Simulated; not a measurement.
# C3H8Ge: atomisation energy

How much energy holds C3H8Ge together? A script is to give an atomisation energy; the system is C3H8Ge. SMILES: [GeH3][CH]1CC1.

All numbers are computed with the Python package of the program. Level of theory: PBE0/def2-SVPD.

## 1. The structure

Bond lengths: Ge1–C2 1.954 Å, C2–C3 1.519 Å, C2–C4 1.519 Å, C3–C4 1.520 Å, Ge1–H5 1.550 Å, Ge1–H6 1.550 Å, Ge1–H7 1.550 Å, C2–H8 1.110 Å, C3–H9 1.110 Å, C3–H10 1.111 Å, C4–H11 1.111 Å, C4–H12 1.111 Å. Angles (14 of 24 angles, heavy atoms first): Ge1–C2–C3 114.2°, Ge1–C2–C4 114.2°, C3–C2–C4 60.0°, C2–C3–C4 60.0°, C2–C4–C3 60.0°, Ge1–C2–H8 121.9°, C3–C2–H8 115.5°, C4–C2–H8 115.5°, C2–Ge1–H5 109.3°, C2–Ge1–H6 110.0°, C2–Ge1–H7 109.3°, C2–C3–H9 114.5°, C2–C3–H10 116.1°, C4–C3–H9 113.9°.

The script holds or builds the structure itself.

## 2. Script

Input file c3h8ge.py:

```python
"""Atomisation energy of C3H8Ge at the given geometry."""

from collections import Counter

import dft as az

BASIS = "def2-SVPD"
FUNCTIONAL = "pbe0"


def single_point(molecule, charge=0, unpaired=0):
    calc = molecule.calculation().basis(gaussian=BASIS).functional(FUNCTIONAL).accuracy("medium")
    if charge:
        calc = calc.charge(charge)
    if unpaired:
        calc = calc.spin("collinear", total=unpaired)
    report = calc.run(threads=1, backend="cpu").report
    if report["published_state_doubts"]:
        print("  doubts:", report["published_state_doubts"])
    return report["free_energy_ev"]

geometry = (
    az.Crystal.molecule()
    .atom("Ge", [1.6759, 0.1573, 0.0629])
    .atom("C", [-0.0975, -0.3007, -0.6167])
    .atom("C", [-1.0899, -0.7083, 0.4581])
    .atom("C", [-1.1938, 0.6609, -0.1929])
    .atom("H", [2.5313, -1.1307, 0.1685])
    .atom("H", [1.5542, 0.8105, 1.4636])
    .atom("H", [2.3556, 1.1525, -0.9115])
    .atom("H", [-0.2409, -0.7822, -1.6069])
    .atom("H", [-1.8656, -1.4274, 0.1201])
    .atom("H", [-0.7161, -0.6826, 1.5039])
    .atom("H", [-2.0313, 0.7527, -0.9164])
    .atom("H", [-0.8818, 1.4982, 0.4671])
)

# Hund ground states
unpaired = {"Ge": 2, "C": 2, "H": 1}
counts = Counter(site.symbol for site in geometry.cartesian_sites)
atom_energy = {s: single_point(az.Crystal.molecule().atom(s, (0, 0, 0)), 0, unpaired[s]) for s in counts}
whole = single_point(geometry, 0, 0)
for s, e in atom_energy.items():
    print(f"{s:2s} x{counts[s]}  {e:14.5f} eV")
print(f"C3H8Ge: {whole:.5f} eV")
split = sum(counts[s] * e for s, e in atom_energy.items()) - whole
print(f"atomisation energy (no zero-point term): {96.485332 * split:.1f} kJ/mol, {split / sum(counts.values()):.3f} eV an atom")
```

## 3. The calls as engine input

The package turns the script's settings into the engine's input (first run):

```yaml
crystal:
  periodic: [false, false, false]
  atoms:
    - { symbol: Ge, position_ang: [0.0, 0.0, 0.0] }
accuracy: medium
basis:
  gaussian:
    orbitals: def2-SVPD
hamiltonian:
  xc: pbe0
magnetization:
  spin_polarized: true
  initial_magnetization: 2.0
```

## 4. Launch

On the command line:

```sh
$ python c3h8ge.py
```

The log of the run:

```text
Ge x1    -56501.59854 eV
C  x3     -1027.54175 eV
H  x8       -13.61361 eV
C3H8Ge: -59738.20495 eV
atomisation energy (no zero-point term): 4348.8 kJ/mol, 3.756 eV an atom
```

It took 7.3 s on 1 thread of Arm Neoverse V1, shared host; peak memory 0.39 GiB.

## 5. What changed from run to run

The engine's inputs for the other runs:

Run 2, against run 1:

```diff
@@ -4 +4 @@
-    - { symbol: Ge, position_ang: [0.0, 0.0, 0.0] }
+    - { symbol: C, position_ang: [0.0, 0.0, 0.0] }
```

Run 3, against run 1:

```diff
@@ -4 +4 @@
-    - { symbol: Ge, position_ang: [0.0, 0.0, 0.0] }
+    - { symbol: H, position_ang: [0.0, 0.0, 0.0] }
@@ -13 +13 @@
-  initial_magnetization: 2.0
+  initial_magnetization: 1.0
```

Run 4, against run 1:

```diff
@@ -4 +4,12 @@
-    - { symbol: Ge, position_ang: [0.0, 0.0, 0.0] }
+    - { symbol: Ge, position_ang: [1.6759, 0.1573, 0.0629] }
+    - { symbol: C, position_ang: [-0.0975, -0.3007, -0.6167] }
+    - { symbol: C, position_ang: [-1.0899, -0.7083, 0.4581] }
+    - { symbol: C, position_ang: [-1.1938, 0.6609, -0.1929] }
+    - { symbol: H, position_ang: [2.5313, -1.1307, 0.1685] }
+    - { symbol: H, position_ang: [1.5542, 0.8105, 1.4636] }
+    - { symbol: H, position_ang: [2.3556, 1.1525, -0.9115] }
+    - { symbol: H, position_ang: [-0.2409, -0.7822, -1.6069] }
+    - { symbol: H, position_ang: [-1.8656, -1.4274, 0.1201] }
+    - { symbol: H, position_ang: [-0.7161, -0.6826, 1.5039] }
+    - { symbol: H, position_ang: [-2.0313, 0.7527, -0.9164] }
+    - { symbol: H, position_ang: [-0.8818, 1.4982, 0.4671] }
@@ -11,3 +21,0 @@
-magnetization:
-  spin_polarized: true
-  initial_magnetization: 2.0
```

## 6. The engine's runs

One row for each of the 4 runs:

| run | system | unpaired or total moment | energy (eV) | <S²> | SCF cycles | CPU time (s) |
| --- | --- | --- | --- | --- | --- | --- |
| 1 | Ge | 2 | -56501.5985 | 2.00 | 14 | 0.61 |
| 2 | C | 2 | -1027.5418 | 2.00 | 11 | 0.12 |
| 3 | H | 1 | -13.6136 | 0.75 | 7 | 0.04 |
| 4 | C3H8Ge | not set | -59738.2049 | 0.00 | 15 | 6.1 |

Totals carry meaning only in balanced differences at one level of theory.

## 7. Results

```
                         quantity          value
atomisation energy, no zero point  4348.8 kJ/mol
                    runs compared              4
```

What this shows: Zero-point motion and spin-orbit terms of the atoms are left out, and both would lower it. 4348.8 kJ/mol from the electronic energies, without the zero-point term. The geometry is a force-field or estimated start, not a minimum of this method, and the basis set is short of its limit. All parts are taken at fixed geometry, without zero-point energy.
